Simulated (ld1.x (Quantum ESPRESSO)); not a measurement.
# Tellurium: generating and testing an RRKJ potential, part 2 of 2

Aim: build the potential from the settings below, then test how well it stands in for the atom: other configurations, scattering, ghost states and the plane-wave cutoff that it needs.

ld1.x (Quantum ESPRESSO) 7.5; LDA (PW92), scalar-relativistic. The steps go on from the part before.

### 3 Configuration tests

Input file Te.test.in:

```
 &input
   title='Te', zed=52., rel=1, dft='PW', iswitch=2,
   config='[Kr] 4d10 5s2 5p4'
 /
 &test
   file_pseudo='Te.UPF', nconf=10,
   configts(1)='4s2 4p6 4d10 5s2 5p4',
   configts(2)='4s2 4p6 4d10 5s2 5p3',
   configts(3)='4s2 4p6 4d10 5s2 5p2',
   configts(4)='4s2 4p6 4d10 5s2 5p1',
   configts(5)='4s2 4p6 4d9 5s2 5p5',
   configts(6)='4s2 4p6 4d10 5s1 5p5',
   configts(7)='4s1 4p6 4d10 5s2 5p4',
   configts(8)='4s2 4p6 4d10 5s1 5p4',
   configts(9)='4s2 4p6 4d10 5s2 5p4', lsdts(9)=1,
   configts(10)='4s2 4p6 4d10 5s2 5p3', lsdts(10)=1
 /
```

Command:

```bash
$ ld1.x < Te.test.in > Te.test.out
```

Te.test.out, the pseudopotential blocks, each with the warnings that came before it:

```text
     Warning: n=2, l=0 expected 1 nodes, found 2
     Warning: n=2, l=1 expected 0 nodes, found 1
     Warning: n=3, l=1 expected 1 nodes, found 2
     ---------------------- Testing the pseudopotential ----------------------

     Te
     scalar relativistic calculation

     atomic number is 52.00   valence charge is 24.00
     dft =PW   lsd =0 sic =0 latt =0  beta=0.20 tr2=1.0E-14
     mesh =1245 r(mesh) =  99.36066 xmin = -7.00 dx = 0.01250

     n l     nl             e AE (Ry)        e PS (Ry)    De AE-PS (Ry)
     1 0     4S   1( 2.00)      -12.05343      -12.05343       -0.00001
     2 1     4P   1( 6.00)       -8.39332       -8.39331       -0.00000
     3 2     4D   1(10.00)       -3.06494       -3.06497        0.00003
     2 0     5S   1( 2.00)       -1.12876       -1.43007        0.30131  !
     3 1     5P   1( 4.00)       -0.44916       -0.54878        0.09962  !

     eps = 6.8E-15  iter = 23

     Etot =  -13577.696645 Ry,   -6788.848323 Ha, -184733.973871 eV
     Etotps =  -660.274755 Ry,    -330.137377 Ha,   -8983.495691 eV

     Ekin =     198.211301 Ry,      99.105650 Ha,    2696.802132 eV
     Encl =   -1123.693990 Ry,    -561.846995 Ha,  -15288.635586 eV
     Ehrt =     454.299628 Ry,     227.149814 Ha,    6181.061320 eV
     Ecxc =    -157.464860 Ry,     -78.732430 Ha,   -2142.418560 eV
     (Ecc =    -105.797676 Ry,     -52.898838 Ha,   -1439.450713 eV)
     Epseu=     -31.626834 Ry,     -15.813417 Ha,    -430.304997 eV

     ---------------------- End of pseudopotential test ----------------------

     ---------------------- Testing the pseudopotential ----------------------

     Te
     [...]
     n l     nl             e AE (Ry)        e PS (Ry)    De AE-PS (Ry)
     1 0     4S   1( 2.00)      -12.72131      -12.80315        0.08184  !
     2 1     4P   1( 6.00)       -9.06076       -9.14164        0.08088  !
     3 2     4D   1(10.00)       -3.73006       -3.80845        0.07840  !
     2 0     5S   1( 2.00)       -1.74434       -2.12762        0.38328  !
     3 1     5P   1( 3.00)       -1.02096       -1.19587        0.17491  !

     eps = 2.1E-16  iter = 25

     Etot =  -13576.968285 Ry,   -6788.484143 Ha, -184724.064028 eV
     Etotps =  -659.409279 Ry,    -329.704640 Ha,   -8971.720297 eV
     dEtot_ae =       0.728360 Ry
     dEtot_ps =       0.865475 Ry,   Delta E=      -0.137115 Ry

     [...]
     ---------------------- End of pseudopotential test ----------------------

     ---------------------- Testing the pseudopotential ----------------------

     Te
     [...]
     n l     nl             e AE (Ry)        e PS (Ry)    De AE-PS (Ry)
     1 0     4S   1( 2.00)      -13.48657      -13.65297        0.16641  !
     2 1     4P   1( 6.00)       -9.82506       -9.98878        0.16372  !
     3 2     4D   1(10.00)       -4.48991       -4.64728        0.15737  !
     2 0     5S   1( 2.00)       -2.43060       -2.90205        0.47145  !
     3 1     5P   1( 2.00)       -1.66013       -1.91592        0.25580  !

     eps = 8.1E-16  iter = 20

     Etot =  -13575.632948 Ry,   -6787.816474 Ha, -184705.895845 eV
     Etotps =  -657.858840 Ry,    -328.929420 Ha,   -8950.625489 eV
     dEtot_ae =       2.063697 Ry
     dEtot_ps =       2.415915 Ry,   Delta E=      -0.352218 Ry

     [...]
     ---------------------- End of pseudopotential test ----------------------

     ---------------------- Testing the pseudopotential ----------------------

     Te
     [...]
     n l     nl             e AE (Ry)        e PS (Ry)    De AE-PS (Ry)
     1 0     4S   1( 2.00)      -14.33149      -14.58812        0.25663  !
     2 1     4P   1( 6.00)      -10.66842      -10.91974        0.25132  !
     3 2     4D   1(10.00)       -5.32643       -5.56610        0.23968  !
     2 0     5S   1( 2.00)       -3.17060       -3.73972        0.56913  !
     3 1     5P   1( 1.00)       -2.35084       -2.69676        0.34592  !

     eps = 9.4E-15  iter = 33

     Etot =  -13573.631776 Ry,   -6786.815888 Ha, -184678.668514 eV
     Etotps =  -655.557240 Ry,    -327.778620 Ha,   -8919.310625 eV
     dEtot_ae =       4.064869 Ry
     dEtot_ps =       4.717515 Ry,   Delta E=      -0.652647 Ry

     [...]
     ---------------------- End of pseudopotential test ----------------------

     ---------------------- Testing the pseudopotential ----------------------

     Te
     [...]
     n l     nl             e AE (Ry)        e PS (Ry)    De AE-PS (Ry)
     1 0     4S   1( 2.00)      -12.59397      -12.48204       -0.11193  !
     2 1     4P   1( 6.00)       -8.91045       -8.80905       -0.10140  !
     3 2     4D   1( 9.00)       -3.52222       -3.43595       -0.08627  !
     2 0     5S   1( 2.00)       -1.26295       -1.57821        0.31526  !
     3 1     5P   1( 5.00)       -0.52620       -0.63100        0.10480  !

     eps = 5.6E-15  iter = 25

     Etot =  -13574.891836 Ry,   -6787.445918 Ha, -184695.812497 eV
     Etotps =  -657.613243 Ry,    -328.806622 Ha,   -8947.283984 eV
     dEtot_ae =       2.804809 Ry
     dEtot_ps =       2.661511 Ry,   Delta E=       0.143298 Ry

     [...]
     ---------------------- End of pseudopotential test ----------------------

     ---------------------- Testing the pseudopotential ----------------------

     Te
     [...]
     n l     nl             e AE (Ry)        e PS (Ry)    De AE-PS (Ry)
     1 0     4S   1( 2.00)      -12.15603      -12.18210        0.02607  !
     2 1     4P   1( 6.00)       -8.49511       -8.51681        0.02170  !
     3 2     4D   1(10.00)       -3.16286       -3.17873        0.01587  !
     2 0     5S   1( 1.00)       -1.18452       -1.50198        0.31746  !
     3 1     5P   1( 5.00)       -0.48898       -0.59506        0.10608  !

     eps = 1.6E-15  iter = 24

     Etot =  -13577.009015 Ry,   -6788.504507 Ha, -184724.618185 eV
     Etotps =  -659.380550 Ry,    -329.690275 Ha,   -8971.329410 eV
     dEtot_ae =       0.687630 Ry
     dEtot_ps =       0.894205 Ry,   Delta E=      -0.206575 Ry

     [...]
     ---------------------- End of pseudopotential test ----------------------

     ---------------------- Testing the pseudopotential ----------------------

     Te
     [...]
     n l     nl             e AE (Ry)        e PS (Ry)    De AE-PS (Ry)
     1 0     4S   1( 1.00)      -13.40999      -13.37286       -0.03713  !
     2 1     4P   1( 6.00)       -9.71381       -9.67688       -0.03693  !
     3 2     4D   1(10.00)       -4.29885       -4.26425       -0.03460  !
     2 0     5S   1( 2.00)       -1.91251       -2.32113        0.40862  !
     3 1     5P   1( 4.00)       -1.13042       -1.31083        0.18041  !

     eps = 8.9E-15  iter = 19

     Etot =  -13564.983225 Ry,   -6782.491613 Ha, -184560.998983 eV
     Etotps =  -647.572528 Ry,    -323.786264 Ha,   -8810.673090 eV
     dEtot_ae =      12.713420 Ry
     dEtot_ps =      12.702227 Ry,   Delta E=       0.011193 Ry

     [...]
     ---------------------- End of pseudopotential test ----------------------

     ---------------------- Testing the pseudopotential ----------------------

     Te
     [...]
     n l     nl             e AE (Ry)        e PS (Ry)    De AE-PS (Ry)
     1 0     4S   1( 2.00)      -12.82559      -12.93476        0.10918  !
     2 1     4P   1( 6.00)       -9.16419       -9.26783        0.10364  !
     3 2     4D   1(10.00)       -3.82948       -3.92457        0.09509  !
     2 0     5S   1( 1.00)       -1.80225       -2.20254        0.40030  !
     3 1     5P   1( 4.00)       -1.06548       -1.24752        0.18204  !

     eps = 9.5E-15  iter = 17

     Etot =  -13576.238194 Ry,   -6788.119097 Ha, -184714.130630 eV
     Etotps =  -658.465834 Ry,    -329.232917 Ha,   -8958.884065 eV
     dEtot_ae =       1.458451 Ry
     dEtot_ps =       1.808921 Ry,   Delta E=      -0.350470 Ry

     [...]
     ---------------------- End of pseudopotential test ----------------------

     ---------------------- Testing the pseudopotential ----------------------

     Te
     [...]
     n l     nl             e AE (Ry)        e PS (Ry)    De AE-PS (Ry)
     1 0     4S   1( 1.00)      -12.05130      -12.05592        0.00462
     2 1     4P   1( 3.00)       -8.39174       -8.39630        0.00456
     3 2     4D   1( 5.00)       -3.06677       -3.07036        0.00359
     2 0     5S   1( 1.00)       -1.16028       -1.45328        0.29299  !
     3 1     5P   1( 3.00)       -0.48059       -0.57249        0.09190  !
     1 0     4S   2( 1.00)      -12.04316      -12.04282       -0.00034
     2 1     4P   2( 3.00)       -8.38256       -8.38226       -0.00030
     3 2     4D   2( 5.00)       -3.05075       -3.05154        0.00079
     2 0     5S   2( 1.00)       -1.08291       -1.39875        0.31584  !
     3 1     5P   2( 1.00)       -0.40448       -0.51807        0.11359  !

     eps = 4.8E-15  iter = 29

     Etot =  -13577.734432 Ry,   -6788.867216 Ha, -184734.487990 eV
     Etotps =  -660.301931 Ry,    -330.150966 Ha,   -8983.865443 eV
     dEtot_ae =      -0.037787 Ry
     dEtot_ps =      -0.027176 Ry,   Delta E=      -0.010611 Ry

     [...]
     ---------------------- End of pseudopotential test ----------------------

     ---------------------- Testing the pseudopotential ----------------------

     Te
     [...]
     n l     nl             e AE (Ry)        e PS (Ry)    De AE-PS (Ry)
     1 0     4S   1( 1.00)      -12.71521      -12.80604        0.09084  !
     2 1     4P   1( 3.00)       -9.05567       -9.14541        0.08974  !
     3 2     4D   1( 5.00)       -3.73089       -3.81629        0.08540  !
     2 0     5S   1( 1.00)       -1.79460       -2.16453        0.36993  !
     3 1     5P   1( 3.00)       -1.07238       -1.23419        0.16181  !
     1 0     4S   2( 1.00)      -12.70114      -12.78345        0.08231  !
     2 1     4P   2( 3.00)       -9.03975       -9.12116        0.08141  !
     3 2     4D   2( 5.00)       -3.70297       -3.78396        0.08099  !
     2 0     5S   2( 1.00)       -1.65829       -2.07300        0.41471  !
     3 1     5P   2( 0.00)       -0.93335       -1.14160        0.20825  !

     eps = 2.6E-15  iter = 18

     Etot =  -13577.070532 Ry,   -6788.535266 Ha, -184725.455170 eV
     Etotps =  -659.478437 Ry,    -329.739218 Ha,   -8972.661229 eV
     dEtot_ae =       0.626113 Ry
     dEtot_ps =       0.796318 Ry,   Delta E=      -0.170205 Ry

     [...]
     ---------------------- End of pseudopotential test ----------------------
```

Excitation and ionisation energies from 4s2 4p6 4d10 5s2 5p4, with the error of the potential. Spin-polarised rows fill open shells by Hund's rule and count from the unpolarised reference.

```csv
valence configuration,charge,ΔE all-electron (eV),error AE − PS (meV)
4s2 4p6 4d10 5s2 5p3,+1,9.910,-1866
4s2 4p6 4d10 5s2 5p2,+2,28.078,-4792
4s2 4p6 4d10 5s2 5p1,+3,55.305,-8880
4s2 4p6 4d9 5s2 5p5,0,38.161,+1950
4s2 4p6 4d10 5s1 5p5,0,9.356,-2811
4s1 4p6 4d10 5s2 5p4,+1,172.975,+152
4s2 4p6 4d10 5s1 5p4,+1,19.843,-4768
4s2 4p6 4d10 5s2 5p4 (spin-polarised),0,-0.514,-144
4s2 4p6 4d10 5s2 5p3 (spin-polarised),+1,8.519,-2316
```

### 4 Logarithmic derivatives

Taken from the files of the generation run. The phase is arctan(r·u′/u) with u = r·R, unwrapped, with energies in Ry. A pole is an energy at which the radial function vanishes at the test radius. The pseudo phase is shifted by a multiple of π to meet the all-electron one at the reference energy. Levels narrower than the energy grid can be missing from the poles. The last column is the largest difference on the grid between −1 and +1 Ry.

```tsv
channel	radius (bohr)	reference (Ry)	poles AE	poles PS	window around the reference with phases within 0.05 rad (Ry)	largest difference near zero (rad)
s	1.56	-12.05	-11.77	-11.77, 4.84	below -4.2	0.952
p	1.56	-8.39	-7.89	-7.90	below -2.0	0.550
d	1.56	-3.06	-1.94	-1.96	below 2.6	0.018
```

Phases (rad) along the scan:

```tsv
E (Ry)	s AE	s PS	p AE	p PS
-14.00	1.317	1.316	1.362	1.361
-13.04	1.222	1.219	1.347	1.345
-12.08	-1.317	-1.317	1.325	1.324
-11.12	-1.690	-1.692	1.291	1.289
-10.16	-1.745	-1.748	1.220	1.217
-9.20	-1.776	-1.780	0.885	0.877
-8.24	-1.802	-1.808	-1.435	-1.436
-7.28	-1.829	-1.839	-1.670	-1.673
-6.32	-1.861	-1.875	-1.739	-1.744
-5.36	-1.899	-1.924	-1.783	-1.791
-4.40	-1.950	-1.994	-1.821	-1.834
-3.44	-2.023	-2.107	-1.863	-1.884
-2.48	-2.137	-2.321	-1.913	-1.950
-1.52	-2.333	-2.800	-1.981	-2.049
-0.56	-2.711	-3.628	-2.082	-2.224
0.40	-3.347	-4.177	-2.248	-2.596
1.36	-3.920	-4.421	-2.558	-3.350
2.32	-4.231	-4.548	-3.127	-4.027
3.28	-4.397	-4.627	-3.764	-4.340
4.24	-4.497	-4.684	-4.145	-4.493
```

### 5 Cutoff and ghost test in a Bessel basis

This step uses the generator's waves and projectors in a separate script. Basis: spherical Bessel functions vanishing at 20 bohr, q² up to the cutoff; potential fixed at the reference.

All-electron valence levels (Ry): 4p -8.3933, 5p -0.4492, 4d -3.0649, 4s -12.0534, 5s -1.1288. The lowest levels of each channel (Ry) by cutoff; the last column sums, over occupied levels, occupation times the distance from the level at 400 Ry. A positive value at high cutoff is not a bound level.

```tsv
cutoff (Ry)	p #1	p #2	d #1	s #1	s #2	f #1	Σ f·Δε (mRy)
8	-3.8851	-0.0883	-0.1512	-10.6419	-0.7743	0.1137	62164.6
18	-7.0984	-0.2837	-1.1374	-11.7433	-1.2957	0.1137	28996.0
30	-8.1940	-0.4323	-2.0464	-11.7848	-1.3988	0.1137	12448.4
50	-8.3895	-0.5265	-2.8513	-12.0103	-1.4094	0.1137	2377.0
80	-8.3933	-0.5470	-3.0522	-12.0393	-1.4272	0.1137	169.9
120	-8.3933	-0.5479	-3.0646	-12.0511	-1.4287	0.1137	15.5
140	-8.3933	-0.5484	-3.0648	-12.0529	-1.4294	0.1137	6.0
180	-8.3933	-0.5486	-3.0650	-12.0531	-1.4300	0.1137	2.2
230	-8.3933	-0.5487	-3.0650	-12.0534	-1.4300	0.1137	0.5
300	-8.3933	-0.5487	-3.0650	-12.0534	-1.4301	0.1137	0.1
400	-8.3933	-0.5487	-3.0650	-12.0534	-1.4301	0.1137	0.0
```

The sum stays within 10 mRy from 140 Ry and within 1 mRy from 230 Ry. The sum leaves out empty levels, which can need more. Ghost test: no level below the all-electron spectrum of its channel (p, d, s, f tested).

### 6 Outcome

The summary covers parts 1 to 2.

```
                                                quantity                                value
               cutoffs for 10 and 1 mRy, occupied levels                    140 Ry and 230 Ry
                                            bound ghosts                           none found
                       largest miss of a reference level                        4100 meV (5s)
         largest test error (AE − PS), unpolarised tests  -8880 meV, for 4s2 4p6 4d10 5s2 5p1
largest phase difference near zero energy, channels read                            0.952 rad
```

In words: Already in the reference configuration the 5s level is off by 4100 meV; it has no partial wave or projector of its own. By total energies transferability is poor: the largest error is 8880 meV on 55.3 eV, for 4s2 4p6 4d10 5s2 5p1. That test lies far up in energy; among those under 40 eV, nearer to bonding, the largest error is 4792 meV. The potential is very hard: the looser tolerance needs 140 Ry. No bound ghost shows below the valence levels. Of the channels read, s scatters worst near zero energy, by up to 0.95 rad. All of this concerns the isolated atom, not yet a solid.

The run behind this took 3.1 s of wall time on one thread (processor not recorded).
